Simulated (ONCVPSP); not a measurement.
**An ONCV potential for germanium, from input to tests**

Task: generate the file, and judge it by its errors in other configurations, its logarithmic derivatives, its ghosts and its cutoff.

The numbers are computed with ONCVPSP 4.0.1 (PBEsol, fully relativistic, spin-unpolarised reference atom).

## Step 1: Starting point

The settings as typed:

```
element                 : germanium (Ge, Z = 32)
type                    : optimised norm-conserving Vanderbilt (ONCV)
frozen core             : [Ar]
valence charge          : 14
reference configuration : 3d10 4s2 (charge +2)
partial waves           : 4s: rc 1.50 bohr, ncon 4, nbas 9, qcut 5.1 1/bohr, 1 projector; p scattering state at 0.3 Ha: rc 1.45 bohr, ncon 3, nbas 8, qcut 5.9 1/bohr, 2 projectors, debl 1.8 Ha; 3d: rc 1.25 bohr, ncon 4, nbas 9, qcut 14.1 1/bohr, 2 projectors, debl 2.5 Ha
local potential         : polynomial inside 1.15 bohr (lpopt 5, dvloc0 3 Ha)
core correction         : Teter function, fcfact 2.25, rcfact 1.45
```

The outer shells as boxes (Hund's rule for the drawing; the calculation is spin-unpolarised):

```
[Ar] core
3d [↑↓][↑↓][↑↓][↑↓][↑↓]
4s [↑↓]
```

## Step 2: Generating the potential

Input file Ge.dat:

```
# ATOM AND REFERENCE CONFIGURATION
# atsym  z   nc   nv     iexc    psfile
  Ge 32.00    5    2  -116133      upf
#
#   n    l    f
    1    0    2.00
    2    0    2.00
    2    1    6.00
    3    0    2.00
    3    1    6.00
    3    2   10.00
    4    0    2.00
#
# PSEUDOPOTENTIAL AND OPTIMIZATION
# lmax
    2
#
#   l,   rc,      ep,       ncon, nbas, qcut
    0    1.50    0.00    4    9    5.10
    1    1.45    0.30    3    8    5.90
    2    1.25    0.00    4    9   14.10
#
# LOCAL POTENTIAL
# lloc, lpopt,  rc(5),   dvloc0
    4    5    1.15    3.00
#
# VANDERBILT-KLEINMAN-BYLANDER PROJECTORs
# l, nproj, debl
    0    1    3.70
    1    2    1.80
    2    2    2.50
#
# MODEL CORE CHARGE
# icmod, fcfact, rcfact
    3    2.25    1.45
#
# LOG DERIVATIVE ANALYSIS
# epsh1, epsh2, depsh
   -3.00    5.00    0.02
#
# OUTPUT GRID
# rlmax, drl
    6.00    0.01
#
# TEST CONFIGURATIONS
# ncnf
    4
# nvcnf
#   n    l    f
    3
    3    2   10.00
    4    0    2.00
    4    1    2.00
#
    3
    3    2   10.00
    4    0    2.00
    4    1    1.00
#
    2
    3    2   10.00
    4    0    1.00
#
    2
    3    2   10.00
    4    0    0.00
#
```

On the command line:

```bash
$ oncvpspr.x < Ge.dat > Ge.out
```

Output in Ge.out (without the consistency checks and plot data):

```text
ONCVPSP  (Optimized Norm-Conservinng Vanderbilt PSeudopotential)
relativistic version 4.0.1

#   n    l    f        energy (Ha)
    1    0    2.00    -4.0310385D+02
    2    0    2.00    -5.1085405D+01
    2    1    6.00    -4.4364421D+01    -4.5534363D+01
    3    0    2.00    -6.9106007D+00
    3    1    6.00    -4.9237767D+00    -5.0810198D+00
    3    2   10.00    -1.8001444D+00    -1.8217543D+00
    4    0    2.00    -1.0760094D+00

Reference configufation results
  iterations    22
  all-electron total energy (Ha)   -2.09655146D+03

Begin loop to  construct optimized pseudo wave functions
and semi-local pseudopoentials for all angular momenta

Calculating optimized projector #   1

 for l=   0

    Fraction of norm inside rc  0.268890
    Optimizing pswf for qcut=   5.10 a_B^-1,  ecut=  13.02 Ha
    Residual kinetic energy error=  7.58D-05 Ha

    Energy error per electron        Cutoff
         Ha          eV             Ha
         0.01000     0.27211        6.59
         0.00100     0.02721        9.33
         0.00010     0.00272       12.22
         0.00001     0.00027       98.76

WARNING wellstate: moderately localized bound state found for n= 4 l=  1
WARNING scattering state with energy  0.05000000
WARNING will be used for the first projector

   Wellstate for l =  1  n =  5 kap= -2
     eigenvalue =   0.0500
     asymptotic potential =   0.5500
     half-point radius =  4.1044

   Wellstate for l =  1  n =  6 kap= -2
     eigenvalue =   1.8500
     asymptotic potential =   2.3500
     half-point radius =  3.3486

Calculating optimized projector #   1

 for l=   1

    Fraction of norm inside rc  0.070780
    Optimizing pswf for qcut=   5.89 a_B^-1,  ecut=  17.34 Ha
    Residual kinetic energy error=  3.94D-05 Ha

    Energy error per electron        Cutoff
         Ha          eV             Ha
         0.01000     0.27211        3.02
         0.00100     0.02721        9.25
         0.00010     0.00272       12.57
         0.00001     0.00027      102.01

Calculating optimized projector #   2

 for l=   1

    Fraction of norm inside rc  0.071929
    Optimizing pswf for qcut=   5.89 a_B^-1,  ecut=  17.34 Ha
    Residual kinetic energy error=  2.92D-03 Ha

    Energy error per electron        Cutoff
         Ha          eV             Ha
         0.01000     0.27211        8.30
         0.00100     0.02721       52.69
         0.00010     0.00272      142.19

   Wellstate for l =  1  n =  4 kap=  1
     eigenvalue =   0.3000

   Wellstate for l =  1  n =  6 kap=  1
     eigenvalue =   1.1036

Calculating optimized projector #   1

 for l=   1

    Fraction of norm inside rc  0.158853
    Optimizing pswf for qcut=   5.89 a_B^-1,  ecut=  17.34 Ha
    Residual kinetic energy error=  2.02D-04 Ha

    Energy error per electron        Cutoff
         Ha          eV             Ha
         0.01000     0.27211        2.78
         0.00100     0.02721        8.45
         0.00010     0.00272       52.54
         0.00001     0.00027      145.71

Calculating optimized projector #   2

 for l=   1

    Fraction of norm inside rc  0.073255
    Optimizing pswf for qcut=   5.89 a_B^-1,  ecut=  17.34 Ha
    Residual kinetic energy error=  8.16D-03 Ha

    Energy error per electron        Cutoff
         Ha          eV             Ha
         0.01000     0.27211       14.80
         0.00100     0.02721      121.02
         0.00010     0.00272      185.71

   Wellstate for l =  2  n =  5 kap= -3
     eigenvalue =   0.6999
     asymptotic potential =   1.1999
     half-point radius =  3.7691

Calculating optimized projector #   1

 for l=   2

    Fraction of norm inside rc  0.903341
    Optimizing pswf for qcut=  14.11 a_B^-1,  ecut=  99.59 Ha
    Residual kinetic energy error=  2.48D-07 Ha

    Energy error per electron        Cutoff
         Ha          eV             Ha
         0.01000     0.27211       63.76
         0.00100     0.02721       74.55
         0.00010     0.00272       83.23
         0.00001     0.00027       90.02

Calculating optimized projector #   2

 for l=   2

    Fraction of norm inside rc  0.038702
    Optimizing pswf for qcut=  14.11 a_B^-1,  ecut=  99.59 Ha
    Residual kinetic energy error=  2.69D-07 Ha

    Energy error per electron        Cutoff
         Ha          eV             Ha
         0.01000     0.27211       54.12
         0.00100     0.02721       68.56
         0.00010     0.00272       79.85
         0.00001     0.00027       88.49

   Wellstate for l =  2  n =  5 kap=  2
     eigenvalue =   0.6782

Calculating optimized projector #   1

 for l=   2

    Fraction of norm inside rc  0.905893
    Optimizing pswf for qcut=  14.11 a_B^-1,  ecut=  99.59 Ha
    Residual kinetic energy error=  2.53D-07 Ha

    Energy error per electron        Cutoff
         Ha          eV             Ha
         0.01000     0.27211       63.87
         0.00100     0.02721       74.63
         0.00010     0.00272       83.30
         0.00001     0.00027       90.08

Calculating optimized projector #   2

 for l=   2

    Fraction of norm inside rc  0.038778
    Optimizing pswf for qcut=  14.11 a_B^-1,  ecut=  99.59 Ha
    Residual kinetic energy error=  2.77D-07 Ha

    Energy error per electron        Cutoff
         Ha          eV             Ha
         0.01000     0.27211       54.24
         0.00100     0.02721       68.67
         0.00010     0.00272       79.95
         0.00001     0.00027       88.58

Construct Vanderbilt / Kleinmman-Bylander projectors

B matrix Hermiticity error, ll=  1  kap= -2
   1   2    6.0227D-05

  Orthonormal projector coefficients  1.4489E+01  2.7760E+00

B matrix Hermiticity error, ll=  1  kap=  1
   1   2   -1.2135D-04

  Orthonormal projector coefficients  1.8432E+01  2.3865E+00

B matrix Hermiticity error, ll=  2  kap= -3
   1   2   -2.5012D-04

  Orthonormal projector coefficients -1.8870E+01 -5.7661E+00

B matrix Hermiticity error, ll=  2  kap=  2
   1   2   -2.5277D-04

  Orthonormal projector coefficients -1.8942E+01 -5.8049E+00

 Orthonormal scalar projector coefficients, l =  1
  1.5793E+01  2.6446E+00  1.1549E-02  2.7517E-04

 Orthonormal spin-orbit projector coefficients, l =  1
 -2.7384E+00  3.7687E-01 -2.6558E-02  1.9371E-02

 Orthonormal scalar projector coefficients, l =  2
 -1.8899E+01 -5.7816E+00 -1.6309E-06 -3.7233E-08

 Orthonormal spin-orbit projector coefficients, l =  2
  3.1057E-02  1.3737E-02 -3.9123E-04 -1.7668E-05

Model core correction analysis
  based on d2Exc/dn_idn_j

d2excae - all-electron derivatives

   -2.814471D-02   -6.440969D-03
   -6.439779D-03   -4.282427D-02

d2excps - pseudofunction derivatives with no core correction

   -5.198250D-02   -8.128876D-03
   -8.126809D-03   -4.891557D-02

rms 2nd derivative error    1.235960E-02

rmatch, rhocmatch    0.5211   55.8406

Teter function model core charge with specified parameters

d2excps - pseudofunction derivatives with core correction

   -4.315744D-02   -8.075200D-03
   -8.073135D-03   -4.889967D-02

rms 2nd derivative error    8.179719E-03

Pseudoatom total energy  -88.998138

Diagnostic tests using Vanderbilt-Kleinman-Bylander pseudopotentials
  relativistic with J = L +/- 1/2 projectors

   l  kap   rcore       rmatch      e in        delta e    norm test   slope test

   0  -1   1.5022667   1.5478788  -1.0760094  -0.0000018   1.0000024   0.9999788

   1  -2   1.4579987   1.5022667   0.0500000  -0.0003222   0.9997677   0.9997677
   1   1   1.4579987   1.5022667  -0.6963676  -0.0004673   0.9996740   0.9996740
   1  -2   1.4579987   1.5022667   1.8500000   0.0010371   0.9999852   0.9999852
   1   1   1.4579987   1.5022667   1.8430215   0.0017282   1.0000095   1.0000095

   2  -3   1.2554737   1.2935926  -1.8001444  -0.0000110   1.0002010   1.0002387
   2   2   1.2554737   1.2935926  -1.8217543  -0.0000014   1.0002183   1.0002158
   2  -3   1.2554737   1.2935926   0.6998556   0.0000459   1.0002681   1.0002681
   2   2   1.2554737   1.2935926   0.6983829   0.0000580   1.0002641   1.0002641

Diagnostic tests using Vanderbilt-Kleinman-Bylander pseudopotentials
  relativistic with scalar and spin-orbit non-local projectors

   l  kap   rcore       rmatch      e in        delta e    norm test   slope test

   0  -1   1.5022667   1.5478788  -1.0760094  -0.0000018   1.0000024   0.9999788

   1  -2   1.4579987   1.5022667   0.0500000  -0.0026221   0.9996115   0.9996115
   1   1   1.4579987   1.5022667  -0.6963676  -0.0027027   0.9995502   0.9995502
   1  -2   1.4579987   1.5022667   1.8500000  -0.0003301   0.9996097   0.9996097
   1   1   1.4579987   1.5022667   1.8430215   0.0007666   0.9996165   0.9996165

   2  -3   1.2554737   1.2935926  -1.8001444  -0.0000094   1.0002017   1.0002402
   2   2   1.2554737   1.2935926  -1.8217543  -0.0000031   1.0002172   1.0002139
   2  -3   1.2554737   1.2935926   0.6998556   0.0000472   1.0002674   1.0002674
   2   2   1.2554737   1.2935926   0.6983829   0.0000559   1.0002651   1.0002651

Ghost test for J = L + 1/2

 Testing for bound ghosts
   n   l    E NL Schr. Eq   E Basis Diag.   E Cutoff

   1   0       -1.076011       -1.068053    115.22

   2   1       -0.724671       -0.688898    140.93

   3   2       -1.800155       -1.799945    281.78

 Testing for highly-localized positive-energy ghosts
       l    <radius>/rc     E Basis Diag.   E Cutoff

       0        0.689925       -0.137242    115.22  WARNING - GHOST(+)

Ghost test for J = L - 1/2

 Testing for bound ghosts
   n   l    E NL Schr. Eq   E Basis Diag.   E Cutoff

   1   0       -1.076011       -1.068053    115.22

   2   1       -0.735424       -0.701913    140.93

   3   2       -1.821756       -1.821558    281.78

 Testing for highly-localized positive-energy ghosts
       l    <radius>/rc     E Basis Diag.   E Cutoff

       0        0.689925       -0.137242    115.22  WARNING - GHOST(+)

Test configuration 0

   n   l kap    f        eae           eps        diff
   1   0  -1  2.0000 -403.10385297
   2   0  -1  2.0000  -51.08540469
   2   1  -2  4.0000  -44.36442057
   2   1   1  2.0000  -45.53436327
   3   0  -1  2.0000   -6.91060067
   3   1  -2  4.0000   -4.92377669
   3   1   1  2.0000   -5.08101976
   3   2  -3  6.0000   -1.80014438   -1.80015534   -1.10E-05
   3   2   2  4.0000   -1.82175432   -1.82175569   -1.37E-06
   4   0  -1  2.0000   -1.07600939   -1.07601122   -1.82E-06

    Total energies and differences
      AE_ref= -2.09655146E+03  AE_tst= -2.09655146E+03  dif=  0.00E+00
      PS_ref= -8.89981378E+01  PS_tst= -8.89981378E+01  dif=  4.83E-12
      PSP excitation error= -4.83E-12

Test configuration 1

psatom_r: WARNING lschvkbb convergence error n,l,kap,iter=   1   0  -1

ea(ii),et,emin,emax -9.460698E-01 -1.040677E+00 -1.040677E+00 -1.040677E+00

psatom_r: WARNING lschvkbb convergence error n,l,kap,iter=   3   2  -3

ea(ii),et,emin,emax -1.631433E+00 -1.468290E+00 -1.468290E+00 -1.468290E+00

psatom_r: WARNING lschvkbb convergence error n,l,kap,iter=   1   0  -1

ea(ii),et,emin,emax -9.460698E-01 -1.040677E+00 -1.040677E+00 -1.040677E+00

psatom_r: WARNING lschvkbb convergence error n,l,kap,iter=   2   1  -2

ea(ii),et,emin,emax -5.938455E-01 -5.344610E-01 -5.344610E-01 -5.344610E-01
run_config_r: WARNING for fully non-local PS atom,
 WARNING no output for configuration 2

Test configuration 2

psatom_r: WARNING lschvkbb convergence error n,l,kap,iter=   1   0  -1

ea(ii),et,emin,emax -8.982468E-01 -9.880714E-01 -9.880714E-01 -9.880714E-01

psatom_r: WARNING lschvkbb convergence error n,l,kap,iter=   3   2  -3

ea(ii),et,emin,emax -1.585314E+00 -1.426783E+00 -1.426783E+00 -1.426783E+00

psatom_r: WARNING lschvkbb convergence error n,l,kap,iter=   1   0  -1

ea(ii),et,emin,emax -8.982468E-01 -9.880714E-01 -9.880714E-01 -9.880714E-01

psatom_r: WARNING lschvkbb convergence error n,l,kap,iter=   2   1  -2

ea(ii),et,emin,emax -5.567825E-01 -5.011043E-01 -5.011043E-01 -5.011043E-01
run_config_r: WARNING for fully non-local PS atom,
 WARNING no output for configuration 3

Test configuration 3

   n   l kap    f        eae           eps        diff
   1   0  -1  2.0000 -403.63273410
   2   0  -1  2.0000  -51.60123515
   2   1  -2  4.0000  -44.88131271
   2   1   1  2.0000  -46.05142631
   3   0  -1  2.0000   -7.42681629
   3   1  -2  4.0000   -5.43947856
   3   1   1  2.0000   -5.59679408
   3   2  -3  6.0000   -2.31045855   -2.30351673    6.94E-03
   3   2   2  4.0000   -2.33224568   -2.32526103    6.98E-03
   4   0  -1  1.0000   -1.48407318   -1.48260042    1.47E-03

    Total energies and differences
      AE_ref= -2.09655146E+03  AE_tst= -2.09527299E+03  dif=  1.28E+00
      PS_ref= -8.89981378E+01  PS_tst= -8.77203050E+01  dif=  1.28E+00
      PSP excitation error=  6.37E-04

Test configuration 4

   n   l kap    f        eae           eps        diff
   1   0  -1  2.0000 -404.20495915
   2   0  -1  2.0000  -52.15648128
   2   1  -2  4.0000  -45.43793203
   2   1   1  2.0000  -46.60826778
   3   0  -1  2.0000   -7.98183767
   3   1  -2  4.0000   -5.99355593
   3   1   1  2.0000   -6.15103319
   3   2  -3  6.0000   -2.85731775   -2.84442690    1.29E-02
   3   2   2  4.0000   -2.87933443   -2.86638186    1.30E-02
   4   0  -1  0.0000   -1.90922409   -1.90922409    0.00E+00

    Total energies and differences
      AE_ref= -2.09655146E+03  AE_tst= -2.09357757E+03  dif=  2.97E+00
      PS_ref= -8.89981378E+01  PS_tst= -8.60278705E+01  dif=  2.97E+00
      PSP excitation error=  3.63E-03
```

Wall time 5.3 s (1 thread, shared host).

The projector energies used in the p channel were 0.050, 1.850 Ha (j = l + 1/2); the program set a typed value aside.

Densities times 4π (e/bohr³); a dash where the program caps the true core:

| r (bohr) | pseudo valence | true core | model core |
| --- | --- | --- | --- |
| 0.075 | 0.2538 | – | 121.8 |
| 0.225 | 13.43 | – | 94.69 |
| 0.375 | 46.62 | 88.72 | 56.53 |
| 0.525 | 55.54 | 55.03 | 25.15 |
| 0.675 | 34.88 | 27.17 | 7.857 |
| 0.825 | 15.8 | 11.21 | 1.521 |
| 0.975 | 7.103 | 4.276 | 0.127 |
| 1.125 | 3.739 | 1.577 | 0.000125 |
| 1.275 | 2.223 | 0.5735 | 0.002581 |
| 1.425 | 1.43 | 0.2077 | 0.0003388 |
| 1.575 | 0.971 | 0.07548 | 6.228e-05 |
| 1.725 | 0.6787 | 0.02743 | 8.363e-05 |
| 1.875 | 0.4815 | 0.01002 | 4.753e-07 |

## Step 3: The configuration tests of the same run

2 tests gave no usable energy difference (3d10 4s2 4p2; 3d10 4s2 4p1).

Excitation and ionisation energies from 3d10 4s2, with the error of the potential.

| valence configuration | charge | ΔE all-electron (eV) | error AE − PS (meV) |
| --- | --- | --- | --- |
| 3d10 4s1 | +3 | 34.789 | +17 |
| 3d10 4s0 | +4 | 80.924 | +99 |

## Step 4: Does it scatter like the atom?

Taken from the files of the generation run. The phase is arctan(r·R′/R) of the radial function R, unwrapped, with energies in Ha. A pole is an energy at which the radial function vanishes at the test radius. The pseudo phase is shifted by a multiple of π to meet the all-electron one at the reference energy. Levels narrower than the energy grid can be missing from the poles. The last column is the largest difference on the grid between −0.5 and +0.5 Ha.

| channel | radius (bohr) | reference (Ha) | poles AE | poles PS | window around the reference with phases within 0.05 rad (Ha) | largest difference near zero (rad) |
| --- | --- | --- | --- | --- | --- | --- |
| s | 1.52 | -1.08 | 3.13 | -0.10, 3.35 | below -0.4 | 3.043 |
| p3/2 | 1.48 | 0.05 | 4.67 | 4.27 | below 4.7 | 0.002 |
| p1/2 | 1.48 | 0.05 | 4.54 | 4.04 | below 4.4 | 0.002 |
| d5/2 | 1.27 | -1.80 | -1.23 | -1.23 | the whole range | 0.000 |
| d3/2 | 1.27 | -1.82 | -1.26 | -1.26 | the whole range | 0.000 |

Phases (rad) along the scan:

| E (Ha) | s AE | s PS | d3/2 AE | d3/2 PS |
| --- | --- | --- | --- | --- |
| -2.98 | 0.959 | 0.925 | 0.674 | 0.675 |
| -2.54 | 0.803 | 0.768 | 0.097 | 0.098 |
| -2.10 | 0.549 | 0.515 | -0.855 | -0.855 |
| -1.66 | 0.139 | 0.119 | -1.363 | -1.363 |
| -1.22 | -0.373 | -0.375 | -1.588 | -1.588 |
| -0.78 | -0.787 | -0.794 | -1.723 | -1.723 |
| -0.34 | -1.046 | -1.113 | -1.830 | -1.830 |
| 0.10 | -1.204 | -4.127 | -1.934 | -1.934 |
| 0.54 | -1.308 | -4.382 | -2.054 | -2.054 |
| 0.98 | -1.381 | -4.479 | -2.210 | -2.210 |
| 1.42 | -1.436 | -4.545 | -2.435 | -2.434 |
| 1.86 | -1.479 | -4.594 | -2.769 | -2.768 |
| 2.30 | -1.515 | -4.635 | -3.210 | -3.206 |
| 2.74 | -1.546 | -4.669 | -3.637 | -3.631 |
| 3.18 | -1.574 | -4.700 | -3.946 | -3.940 |
| 3.62 | -1.600 | -4.730 | -4.147 | -4.141 |
| 4.06 | -1.626 | -4.760 | -4.281 | -4.275 |
| 4.50 | -1.652 | -4.791 | -4.374 | -4.368 |
| 4.94 | -1.681 | -4.826 | -4.443 | -4.437 |

## Step 5: Convergence and ghost test

From the same output: the cutoffs (Ha) at which the residual kinetic energy of the hardest occupied pseudo-wave falls to 1 and 0.1 mHa per electron are 75 Ha and 83 Ha.

The program's own ghost test: no bound ghost flagged; GHOST(+) flagged for s at -3.7 eV.

Cutoff (Ha) at which the first wave of each channel reaches a given error (Ha per electron):

| error | s | p | d |
| --- | --- | --- | --- |
| 1.0e-02 | 6.6 | 3.0 | 63.8 |
| 3.2e-03 | 8.1 | 7.2 | 69.4 |
| 1.0e-03 | 9.3 | 9.3 | 74.5 |
| 3.2e-04 | 10.7 | 10.9 | 79.2 |
| 1.0e-04 | 12.2 | 12.6 | 83.2 |
| 3.2e-05 | 61.2 | 30.7 | 86.8 |
| 1.0e-05 | 98.8 | 102.0 | 90.0 |

## Step 6: What came out

```
                                                quantity                                                                     value
  cutoffs for 1 and 0.1 mHa per electron, occupied waves                                                           75 Ha and 83 Ha
                                            bound ghosts  none below the valence levels; a pole at negative energy in s is suspect
                                          GHOST(+) flags                                                                s at -4 eV
                            largest test error (AE − PS)                                  +99 meV, for 3d10 4s0 (2 tests unsolved)
largest phase difference near zero energy, channels read                                                                 3.043 rad
 rms error of d²Exc/dn², without and with the model core                                                        12.36 and 8.18 mHa
                 projector energies reset by the program                                                        p: 0.050, 1.850 Ha
```

In words: The worst unpolarised test, 3d10 4s0, is off by 99 meV on 80.9 eV; by total energies transferability rates as fair where solved. That test lies far up in energy; among those under 40 eV, nearer to bonding, the largest error is 17 meV. Of the tests 2 gave no usable energy difference, which is a warning in itself. The potential is very hard: the looser tolerance needs 75 Ha. At the looser tolerance the 3d wave is the slowest; 4s needs 9 Ha. The ghost test, which looks below the valence levels, finds nothing, but the pseudo curve has an extra pole at negative energy (s at -0.10 Ha): a spurious bound state among the atom's levels is likely, and the file can't be cleared. Of the channels read, s scatters worst near zero energy, by up to 3.04 rad. A step near π is an extra or missing state, not a misfit of shape. The pseudo curves have a pole with no partner nearby in the atom's: s at -0.10 Ha. The program also flags highly localised states, GHOST(+) (s).
